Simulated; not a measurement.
# C7H8N2: geometry at several levels, part 3 of 4

Wanted for C7H8N2: geometry at several levels.

Gaussian bases. Earlier steps stand in the parts before.

## Step 5: Relaxation, LDA/def2-SVP

Contents of input.yaml:

```yaml
crystal:
  periodic: [false, false, false]
  atoms:
    - { symbol: C, position_ang: [3.67618838, -0.08204889, -0.46394035] }
    - { symbol: "N", position_ang: [2.29454829, 0.33939843, -0.3475094] }
    - { symbol: C, position_ang: [1.40458765, -0.54795725, -0.09984068] }
    - { symbol: C, position_ang: [-0.02811504, -0.20486019, 0.03395602] }
    - { symbol: C, position_ang: [-0.4754318, 1.12774278, -0.10541645] }
    - { symbol: C, position_ang: [-1.84084816, 1.39047828, 0.03202765] }
    - { symbol: C, position_ang: [-2.71116804, 0.32102426, 0.30284347] }
    - { symbol: C, position_ang: [-2.16587439, -0.96861364, 0.42441315] }
    - { symbol: "N", position_ang: [-0.85931449, -1.23617137, 0.29458252] }
    - { symbol: H, position_ang: [4.04410681, -0.56339445, 0.47083228] }
    - { symbol: H, position_ang: [4.32976262, 0.7871299, -0.67624309] }
    - { symbol: H, position_ang: [3.81709474, -0.82137556, -1.28513239] }
    - { symbol: H, position_ang: [1.61869303, -1.63806409, 0.03345398] }
    - { symbol: H, position_ang: [0.26616012, 1.91189067, -0.31735627] }
    - { symbol: H, position_ang: [-2.22740709, 2.41662826, -0.07020511] }
    - { symbol: H, position_ang: [-3.7939033, 0.48106923, 0.41887954] }
    - { symbol: H, position_ang: [-2.82394931, -1.83140636, 0.63523512] }
basis:
  gaussian: { orbitals: def2-SVP }
hamiltonian:
  xc: lda
relax:
  f_tol: 0.004
  max_steps: 150
```

On the command line:

```bash
$ dft run input.yaml --threads 4 --pin off --max-ram 10240MiB --backend cpu --events-out ev --progress --plain --runs-dir out
```

Standard output:

```text
Warning: RAYON_NUM_THREADS=4 ignored (pool sized by the plan → 4); use --threads N
[... 2 set-up lines as earlier in the session ...]
Functional definition: SPW92
  exchange = slater_x
  correlation = pw_c
1914 factors; their error is unknown
mean field evaluation 1: about -10255.1914 eV, gradient 7.1e1 eV
mean field evaluation 2: about -10242.2467 eV, gradient 1.0e2 eV
mean field evaluation 4: about -10268.7791 eV, gradient 1.0e1 eV
mean field evaluation 8: about -10269.0241 eV, gradient 1.5e-1 eV
mean field evaluation 16: about -10268.9017 eV, gradient 2.4e-3 eV
mean field -10268.90171603 eV, -377.3751775524 hartree, gradient 4.5e-5 eV, S^2 0.000000; 0 other end points of the search recorded, 0 dependent functions left out
the calculation of the forces begins
reference -10268.90175325 eV, -377.3751789203 hartree; 32, 32 occupied and 134, 134 virtual orbitals, 1914 factors
relax step   1: F+E_penalty+E_count = -10268.90171603 eV  Δ(F+E_penalty+E_count) = +0.000e0 eV  max|allowed force component| = 6.609e-1 eV/Å  Δτ_max = 0.0000 Å  (33 SCF iters, accepted)
these checks for a lower state are left out or cut short: starts, cluster_reference, orbital_swaps, neighbouring_geometries, increment
1914 factors; their error is unknown
mean field -10268.93360126 eV, -377.3763493133 hartree, gradient 1.6e-5 eV, S^2 0.000000; 0 other end points of the search recorded, 0 dependent functions left out
the calculation of the forces begins
reference -10268.93363817 eV, -377.3763506695 hartree; 32, 32 occupied and 134, 134 virtual orbitals, 1914 factors
relax step   2: F+E_penalty+E_count = -10268.93360126 eV  Δ(F+E_penalty+E_count) = -3.189e-2 eV  max|allowed force component| = 3.041e-1 eV/Å  Δτ_max = 0.0311 Å  (34 SCF iters, accepted)
these checks for a lower state are left out or cut short: starts, cluster_reference, orbital_swaps, neighbouring_geometries, increment
1914 factors; their error is unknown
mean field evaluation 32: about -10268.9372 eV, gradient 4.8e-1 eV
mean field -10268.93764665 eV, -377.3764979785 hartree, gradient 1.5e-5 eV, S^2 0.000000; 0 other end points of the search recorded, 0 dependent functions left out
the calculation of the forces begins
reference -10268.93768341 eV, -377.3764993294 hartree; 32, 32 occupied and 134, 134 virtual orbitals, 1914 factors
relax step   3: F+E_penalty+E_count = -10268.93764665 eV  Δ(F+E_penalty+E_count) = -4.045e-3 eV  max|allowed force component| = 7.589e-2 eV/Å  Δτ_max = 0.0162 Å  (35 SCF iters, accepted)
these checks for a lower state are left out or cut short: starts, cluster_reference, orbital_swaps, neighbouring_geometries, increment
1914 factors; their error is unknown
mean field -10268.93795987 eV, -377.3765094890 hartree, gradient 1.4e-5 eV, S^2 0.000000; 0 other end points of the search recorded, 0 dependent functions left out
the calculation of the forces begins
reference -10268.93799661 eV, -377.3765108391 hartree; 32, 32 occupied and 134, 134 virtual orbitals, 1914 factors
relax step   4: F+E_penalty+E_count = -10268.93795987 eV  Δ(F+E_penalty+E_count) = -3.132e-4 eV  max|allowed force component| = 4.603e-2 eV/Å  Δτ_max = 0.0058 Å  (34 SCF iters, accepted)
these checks for a lower state are left out or cut short: starts, cluster_reference, orbital_swaps, neighbouring_geometries, increment
1914 factors; their error is unknown
mean field -10268.93816961 eV, -377.3765171968 hartree, gradient 1.4e-5 eV, S^2 0.000000; 0 other end points of the search recorded, 0 dependent functions left out
the calculation of the forces begins
reference -10268.93820635 eV, -377.3765185470 hartree; 32, 32 occupied and 134, 134 virtual orbitals, 1914 factors
relax step   5: F+E_penalty+E_count = -10268.93816961 eV  Δ(F+E_penalty+E_count) = -2.097e-4 eV  max|allowed force component| = 1.267e-2 eV/Å  Δτ_max = 0.0026 Å  (35 SCF iters, accepted)
these checks for a lower state are left out or cut short: starts, cluster_reference, orbital_swaps, neighbouring_geometries, increment
1914 factors; their error is unknown
mean field -10268.93820563 eV, -377.3765185204 hartree, gradient 1.4e-5 eV, S^2 0.000000; 0 other end points of the search recorded, 0 dependent functions left out
the calculation of the forces begins
reference -10268.93824237 eV, -377.3765198707 hartree; 32, 32 occupied and 134, 134 virtual orbitals, 1914 factors
relax step   6: F+E_penalty+E_count = -10268.93820563 eV  Δ(F+E_penalty+E_count) = -3.602e-5 eV  max|allowed force component| = 1.048e-2 eV/Å  Δτ_max = 0.0057 Å  (34 SCF iters, accepted)
these checks for a lower state are left out or cut short: starts, cluster_reference, orbital_swaps, neighbouring_geometries, increment
1914 factors; their error is unknown
mean field evaluation 64: about -10268.9384 eV, gradient 1.5e-5 eV
mean field -10268.93840392 eV, -377.3765258077 hartree, gradient 1.5e-5 eV, S^2 0.000000; 0 other end points of the search recorded, 0 dependent functions left out
the calculation of the forces begins
reference -10268.93844066 eV, -377.3765271576 hartree; 32, 32 occupied and 134, 134 virtual orbitals, 1914 factors
relax step   7: F+E_penalty+E_count = -10268.93840392 eV  Δ(F+E_penalty+E_count) = -1.983e-4 eV  max|allowed force component| = 3.279e-2 eV/Å  Δτ_max = 0.0195 Å  (34 SCF iters, accepted)
these checks for a lower state are left out or cut short: starts, cluster_reference, orbital_swaps, neighbouring_geometries, increment
1914 factors; their error is unknown
mean field -10268.93905831 eV, -377.3765498561 hartree, gradient 1.5e-5 eV, S^2 0.000000; 0 other end points of the search recorded, 0 dependent functions left out
the calculation of the forces begins
reference -10268.93909503 eV, -377.3765512055 hartree; 32, 32 occupied and 134, 134 virtual orbitals, 1914 factors
relax step   8: F+E_penalty+E_count = -10268.93905831 eV  Δ(F+E_penalty+E_count) = -6.544e-4 eV  max|allowed force component| = 2.809e-2 eV/Å  Δτ_max = 0.0256 Å  (34 SCF iters, accepted)
these checks for a lower state are left out or cut short: starts, cluster_reference, orbital_swaps, neighbouring_geometries, increment
1914 factors; their error is unknown
mean field -10268.93956303 eV, -377.3765684040 hartree, gradient 1.4e-5 eV, S^2 0.000000; 0 other end points of the search recorded, 0 dependent functions left out
the calculation of the forces begins
reference -10268.93959973 eV, -377.3765697529 hartree; 32, 32 occupied and 134, 134 virtual orbitals, 1914 factors
relax step   9: F+E_penalty+E_count = -10268.93956303 eV  Δ(F+E_penalty+E_count) = -5.047e-4 eV  max|allowed force component| = 3.653e-2 eV/Å  Δτ_max = 0.0135 Å  (34 SCF iters, accepted)
these checks for a lower state are left out or cut short: starts, cluster_reference, orbital_swaps, neighbouring_geometries, increment
1914 factors; their error is unknown
mean field -10268.92842516 eV, -377.3761590951 hartree, gradient 2.3e-5 eV, S^2 0.000000; 0 other end points of the search recorded, 0 dependent functions left out
the calculation of the forces begins
reference -10268.92846179 eV, -377.3761604410 hartree; 32, 32 occupied and 134, 134 virtual orbitals, 1914 factors
relax step  10: F+E_penalty+E_count = -10268.92842516 eV  Δ(F+E_penalty+E_count) = +1.114e-2 eV  max|allowed force component| = 5.504e-1 eV/Å  Δτ_max = 0.1953 Å  (33 SCF iters, rejected (line search))
these checks for a lower state are left out or cut short: starts, cluster_reference, orbital_swaps, neighbouring_geometries, increment
1914 factors; their error is unknown
mean field -10268.94470075 eV, -377.3767572120 hartree, gradient 1.7e-5 eV, S^2 0.000000; 0 other end points of the search recorded, 0 dependent functions left out
the calculation of the forces begins
reference -10268.94473736 eV, -377.3767585572 hartree; 32, 32 occupied and 134, 134 virtual orbitals, 1914 factors
relax step  11: F+E_penalty+E_count = -10268.94470075 eV  Δ(F+E_penalty+E_count) = -5.138e-3 eV  max|allowed force component| = 1.440e-1 eV/Å  Δτ_max = 0.0976 Å  (33 SCF iters, accepted)
these checks for a lower state are left out or cut short: starts, cluster_reference, orbital_swaps, neighbouring_geometries, increment
1914 factors; their error is unknown
mean field evaluation 96: about -10268.9493 eV, gradient 3.6e-4 eV
mean field -10268.94931828 eV, -377.3769269030 hartree, gradient 1.5e-5 eV, S^2 0.000000; 0 other end points of the search recorded, 0 dependent functions left out
the calculation of the forces begins
reference -10268.94935492 eV, -377.3769282495 hartree; 32, 32 occupied and 134, 134 virtual orbitals, 1914 factors
relax step  12: F+E_penalty+E_count = -10268.94931828 eV  Δ(F+E_penalty+E_count) = -4.618e-3 eV  max|allowed force component| = 2.802e-1 eV/Å  Δτ_max = 0.0935 Å  (33 SCF iters, accepted)
these checks for a lower state are left out or cut short: starts, cluster_reference, orbital_swaps, neighbouring_geometries, increment
1914 factors; their error is unknown
mean field -10268.95965633 eV, -377.3773068192 hartree, gradient 1.6e-5 eV, S^2 0.000000; 0 other end points of the search recorded, 0 dependent functions left out
the calculation of the forces begins
reference -10268.95969312 eV, -377.3773081711 hartree; 32, 32 occupied and 134, 134 virtual orbitals, 1914 factors
relax step  13: F+E_penalty+E_count = -10268.95965633 eV  Δ(F+E_penalty+E_count) = -1.034e-2 eV  max|allowed force component| = 3.509e-1 eV/Å  Δτ_max = 0.0894 Å  (32 SCF iters, accepted)
these checks for a lower state are left out or cut short: starts, cluster_reference, orbital_swaps, neighbouring_geometries, increment
1914 factors; their error is unknown
mean field -10268.99987161 eV, -377.3787847036 hartree, gradient 1.0e-5 eV, S^2 0.000000; 0 other end points of the search recorded, 0 dependent functions left out
the calculation of the forces begins
reference -10268.99990876 eV, -377.3787860688 hartree; 32, 32 occupied and 134, 134 virtual orbitals, 1914 factors
relax step  14: F+E_penalty+E_count = -10268.99987161 eV  Δ(F+E_penalty+E_count) = -4.022e-2 eV  max|allowed force component| = 4.709e-1 eV/Å  Δτ_max = 0.2000 Å  (32 SCF iters, accepted)
these checks for a lower state are left out or cut short: starts, cluster_reference, orbital_swaps, neighbouring_geometries, increment
1914 factors; their error is unknown
mean field -10269.03476112 eV, -377.3800668695 hartree, gradient 2.0e-5 eV, S^2 0.000000; 0 other end points of the search recorded, 0 dependent functions left out
the calculation of the forces begins
reference -10269.03479815 eV, -377.3800682301 hartree; 32, 32 occupied and 134, 134 virtual orbitals, 1914 factors
relax step  15: F+E_penalty+E_count = -10269.03476112 eV  Δ(F+E_penalty+E_count) = -3.489e-2 eV  max|allowed force component| = 1.062e-1 eV/Å  Δτ_max = 0.2000 Å  (31 SCF iters, accepted)
these checks for a lower state are left out or cut short: starts, cluster_reference, orbital_swaps, neighbouring_geometries, increment
1914 factors; their error is unknown
mean field -10269.03384520 eV, -377.3800332101 hartree, gradient 1.4e-5 eV, S^2 0.000000; 0 other end points of the search recorded, 0 dependent functions left out
the calculation of the forces begins
reference -10269.03388229 eV, -377.3800345728 hartree; 32, 32 occupied and 134, 134 virtual orbitals, 1914 factors
relax step  16: F+E_penalty+E_count = -10269.03384520 eV  Δ(F+E_penalty+E_count) = +9.159e-4 eV  max|allowed force component| = 3.183e-1 eV/Å  Δτ_max = 0.0088 Å  (34 SCF iters, rejected (line search))
these checks for a lower state are left out or cut short: starts, cluster_reference, orbital_swaps, neighbouring_geometries, increment
1914 factors; their error is unknown
mean field evaluation 128: about -10269.1551 eV, gradient 5.6e-1 eV
mean field -10269.03581717 eV, -377.3801056785 hartree, gradient 1.4e-5 eV, S^2 0.000000; 0 other end points of the search recorded, 0 dependent functions left out
the calculation of the forces begins
reference -10269.03585420 eV, -377.3801070393 hartree; 32, 32 occupied and 134, 134 virtual orbitals, 1914 factors
relax step  17: F+E_penalty+E_count = -10269.03581717 eV  Δ(F+E_penalty+E_count) = -1.056e-3 eV  max|allowed force component| = 4.849e-2 eV/Å  Δτ_max = 0.0043 Å  (35 SCF iters, accepted)
these checks for a lower state are left out or cut short: starts, cluster_reference, orbital_swaps, neighbouring_geometries, increment
1914 factors; their error is unknown
mean field -10269.04471367 eV, -377.3804326189 hartree, gradient 1.3e-5 eV, S^2 0.000000; 0 other end points of the search recorded, 0 dependent functions left out
the calculation of the forces begins
reference -10269.04475082 eV, -377.3804339842 hartree; 32, 32 occupied and 134, 134 virtual orbitals, 1914 factors
relax step  18: F+E_penalty+E_count = -10269.04471367 eV  Δ(F+E_penalty+E_count) = -8.896e-3 eV  max|allowed force component| = 3.730e-2 eV/Å  Δτ_max = 0.1000 Å  (33 SCF iters, accepted)
these checks for a lower state are left out or cut short: starts, cluster_reference, orbital_swaps, neighbouring_geometries, increment
1914 factors; their error is unknown
mean field -10269.04360465 eV, -377.3803918633 hartree, gradient 1.9e-5 eV, S^2 0.000000; 0 other end points of the search recorded, 0 dependent functions left out
the calculation of the forces begins
reference -10269.04364195 eV, -377.3803932340 hartree; 32, 32 occupied and 134, 134 virtual orbitals, 1914 factors
relax step  19: F+E_penalty+E_count = -10269.04360465 eV  Δ(F+E_penalty+E_count) = +1.109e-3 eV  max|allowed force component| = 4.170e-1 eV/Å  Δτ_max = 0.1500 Å  (32 SCF iters, rejected (line search))
these checks for a lower state are left out or cut short: starts, cluster_reference, orbital_swaps, neighbouring_geometries, increment
1914 factors; their error is unknown
mean field -10269.04841015 eV, -377.3805684621 hartree, gradient 1.4e-5 eV, S^2 0.000000; 0 other end points of the search recorded, 0 dependent functions left out
the calculation of the forces begins
reference -10269.04844741 eV, -377.3805698314 hartree; 32, 32 occupied and 134, 134 virtual orbitals, 1914 factors
relax step  20: F+E_penalty+E_count = -10269.04841015 eV  Δ(F+E_penalty+E_count) = -3.696e-3 eV  max|allowed force component| = 7.101e-2 eV/Å  Δτ_max = 0.0747 Å  (33 SCF iters, accepted)
these checks for a lower state are left out or cut short: starts, cluster_reference, orbital_swaps, neighbouring_geometries, increment
1914 factors; their error is unknown
mean field evaluation 160: about -10269.0492 eV, gradient 3.3e-3 eV
mean field -10269.04920035 eV, -377.3805975014 hartree, gradient 1.5e-5 eV, S^2 0.000000; 0 other end points of the search recorded, 0 dependent functions left out
the calculation of the forces begins
reference -10269.04923765 eV, -377.3805988722 hartree; 32, 32 occupied and 134, 134 virtual orbitals, 1914 factors
relax step  21: F+E_penalty+E_count = -10269.04920035 eV  Δ(F+E_penalty+E_count) = -7.902e-4 eV  max|allowed force component| = 1.932e-1 eV/Å  Δτ_max = 0.0737 Å  (32 SCF iters, accepted)
these checks for a lower state are left out or cut short: starts, cluster_reference, orbital_swaps, neighbouring_geometries, increment
1914 factors; their error is unknown
mean field -10269.05137122 eV, -377.3806772794 hartree, gradient 1.4e-5 eV, S^2 0.000000; 0 other end points of the search recorded, 0 dependent functions left out
the calculation of the forces begins
reference -10269.05140854 eV, -377.3806786508 hartree; 32, 32 occupied and 134, 134 virtual orbitals, 1914 factors
relax step  22: F+E_penalty+E_count = -10269.05137122 eV  Δ(F+E_penalty+E_count) = -2.171e-3 eV  max|allowed force component| = 9.505e-3 eV/Å  Δτ_max = 0.0263 Å  (34 SCF iters, accepted)
these checks for a lower state are left out or cut short: starts, cluster_reference, orbital_swaps, neighbouring_geometries, increment
1914 factors; their error is unknown
mean field -10269.05148650 eV, -377.3806815158 hartree, gradient 1.4e-5 eV, S^2 0.000000; 0 other end points of the search recorded, 0 dependent functions left out
the calculation of the forces begins
reference -10269.05152382 eV, -377.3806828874 hartree; 32, 32 occupied and 134, 134 virtual orbitals, 1914 factors
relax step  23: F+E_penalty+E_count = -10269.05148650 eV  Δ(F+E_penalty+E_count) = -1.153e-4 eV  max|allowed force component| = 3.480e-3 eV/Å  Δτ_max = 0.0136 Å  (34 SCF iters, accepted)
these checks for a lower state are left out or cut short: starts, cluster_reference, orbital_swaps, neighbouring_geometries, increment
1914 factors; their error is unknown
mean field -10269.05152496 eV, -377.3806829291 hartree, gradient 1.4e-5 eV, S^2 0.000000; 0 other end points of the search recorded, 0 dependent functions left out
the calculation of the forces begins
reference -10269.05156229 eV, -377.3806843010 hartree; 32, 32 occupied and 134, 134 virtual orbitals, 1914 factors
relax step  24: F+E_penalty+E_count = -10269.05152496 eV  Δ(F+E_penalty+E_count) = -3.846e-5 eV  max|allowed force component| = 8.879e-3 eV/Å  Δτ_max = 0.0136 Å  (34 SCF iters, accepted)
these checks for a lower state are left out or cut short: starts, cluster_reference, orbital_swaps, neighbouring_geometries, increment
1914 factors; their error is unknown
mean field -10269.05152669 eV, -377.3806829926 hartree, gradient 1.3e-5 eV, S^2 0.000000; 0 other end points of the search recorded, 0 dependent functions left out
the calculation of the forces begins
reference -10269.05156402 eV, -377.3806843645 hartree; 32, 32 occupied and 134, 134 virtual orbitals, 1914 factors
relax step  25: F+E_penalty+E_count = -10269.05152669 eV  Δ(F+E_penalty+E_count) = -1.726e-6 eV  max|allowed force component| = 3.639e-3 eV/Å  Δτ_max = 0.0014 Å  (35 SCF iters, accepted)
1914 factors; their error is unknown
mean field evaluation 192: about -10269.1681 eV, gradient 3.5e-4 eV
mean field -10269.05152669 eV, -377.3806829926 hartree, gradient 1.3e-5 eV, S^2 0.000000; 1 other end points of the search recorded, 0 dependent functions left out
the calculation of the forces begins
reference -10269.05156402 eV, -377.3806843645 hartree; 32, 32 occupied and 134, 134 virtual orbitals, 1914 factors
Total energy: -10269.05156402 eV, -377.3806843645 hartree
Atom 0 at     3.626489    -0.090172    -0.489866 Å, force     0.002764    -0.000507     0.000173 eV/Å
Atom 1 at     2.268342     0.306995    -0.406986 Å, force    -0.002001    -0.000054    -0.000939 eV/Å
Atom 2 at     1.398230    -0.542111    -0.035168 Å, force    -0.001027     0.000786    -0.000539 eV/Å
Atom 3 at    -0.023229    -0.210797     0.075529 Å, force     0.000395     0.000264     0.003639 eV/Å
Atom 4 at    -0.476660     1.079140    -0.231556 Å, force    -0.000488    -0.000921    -0.002679 eV/Å
Atom 5 at    -1.832389     1.348454    -0.112437 Å, force     0.000302     0.000885     0.002343 eV/Å
Atom 6 at    -2.683098     0.325051     0.307747 Å, force    -0.000053    -0.000121    -0.000620 eV/Å
Atom 7 at    -2.130524    -0.925472     0.589217 Å, force     0.000645    -0.000581    -0.001227 eV/Å
Atom 8 at    -0.834618    -1.193666     0.478117 Å, force    -0.000260     0.000109    -0.000899 eV/Å
Atom 9 at     3.812351    -1.159701    -0.207644 Å, force    -0.000176    -0.000187     0.000104 eV/Å
Atom 10 at     4.254162     0.562771     0.159474 Å, force    -0.000146     0.000054     0.000353 eV/Å
Atom 11 at     4.009124     0.076092    -1.523274 Å, force    -0.000533    -0.000037     0.000078 eV/Å
Atom 12 at     1.646533    -1.603558     0.235611 Å, force     0.000887    -0.000080    -0.000344 eV/Å
Atom 13 at     0.272483     1.822657    -0.555786 Å, force     0.000006     0.000134     0.000305 eV/Å
Atom 14 at    -2.230598     2.351621    -0.344704 Å, force    -0.000089    -0.000095    -0.000330 eV/Å
Atom 15 at    -3.768255     0.490666     0.417848 Å, force    -0.000061     0.000026    -0.000217 eV/Å
Atom 16 at    -2.783213    -1.756500     0.924458 Å, force    -0.000163     0.000325     0.000799 eV/Å
Dipole moment:    -0.074885     0.186537    -0.043198 e Å
```

Run time: 3 min. Hardware: 4 threads of AMD EPYC (Zen 3), shared host; peak memory 0.25 GiB.

Step by step:

```csv
step,energy from step 1 (eV),largest force component (eV/Å)
1,0.0000,0.6609
2,-0.0319,0.3041
3,-0.0359,0.0759
4,-0.0362,0.0460
5,-0.0365,0.0127
6,-0.0365,0.0105
7,-0.0367,0.0328
8,-0.0373,0.0281
9,-0.0378,0.0365
10,-0.0267,0.5504
11,-0.0430,0.1440
12,-0.0476,0.2802
13,-0.0579,0.3509
14,-0.0982,0.4709
15,-0.1330,0.1062
16,-0.1321,0.3183
17,-0.1341,0.0485
18,-0.1430,0.0373
19,-0.1419,0.4170
20,-0.1467,0.0710
21,-0.1475,0.1932
22,-0.1497,0.0095
23,-0.1498,0.0035
24,-0.1498,0.0089
25,-0.1498,0.0036
```

Step 1 is the start. Steps 10, 16, 19 were tried and not accepted.

Before: Bond lengths (14 of 17 bonds, heavy atoms first): C1–N2 1.449 Å, N2–C3 1.281 Å, C3–C4 1.479 Å, C4–C5 1.413 Å, C5–C6 1.397 Å, C6–C7 1.405 Å, C7–C8 1.405 Å, C4–N9 1.350 Å, C8–N9 1.340 Å, C1–H10 1.114 Å, C1–H11 1.108 Å, C1–H12 1.114 Å, C3–H13 1.119 Å, C5–H14 1.100 Å. Angles (14 of 26 angles, heavy atoms first): C1–N2–C3 118.5°, N2–C3–C4 122.0°, C3–C4–C5 121.1°, C3–C4–N9 115.9°, C5–C4–N9 123.0°, C4–C5–C6 118.5°, C5–C6–C7 118.8°, C6–C7–C8 118.3°, C7–C8–N9 123.6°, C4–N9–C8 117.8°, N2–C1–H10 111.9°, N2–C1–H11 110.5°, N2–C1–H12 111.9°, N2–C3–H13 124.4°.

After: Bond lengths (14 of 17 bonds, heavy atoms first): C1–N2 1.417 Å, N2–C3 1.271 Å, C3–C4 1.464 Å, C4–C5 1.401 Å, C5–C6 1.387 Å, C6–C7 1.396 Å, C7–C8 1.396 Å, C4–N9 1.337 Å, C8–N9 1.328 Å, C1–H10 1.122 Å, C1–H11 1.114 Å, C1–H12 1.114 Å, C3–H13 1.123 Å, C5–H14 1.104 Å. Angles (14 of 26 angles, heavy atoms first): C1–N2–C3 119.1°, N2–C3–C4 122.4°, C3–C4–C5 120.4°, C3–C4–N9 116.5°, C5–C4–N9 123.1°, C4–C5–C6 118.4°, C5–C6–C7 118.6°, C6–C7–C8 118.4°, C7–C8–N9 123.4°, C4–N9–C8 118.0°, N2–C1–H10 114.3°, N2–C1–H11 110.0°, N2–C1–H12 110.0°, N2–C3–H13 123.4°.

[end of part 3 of 4]
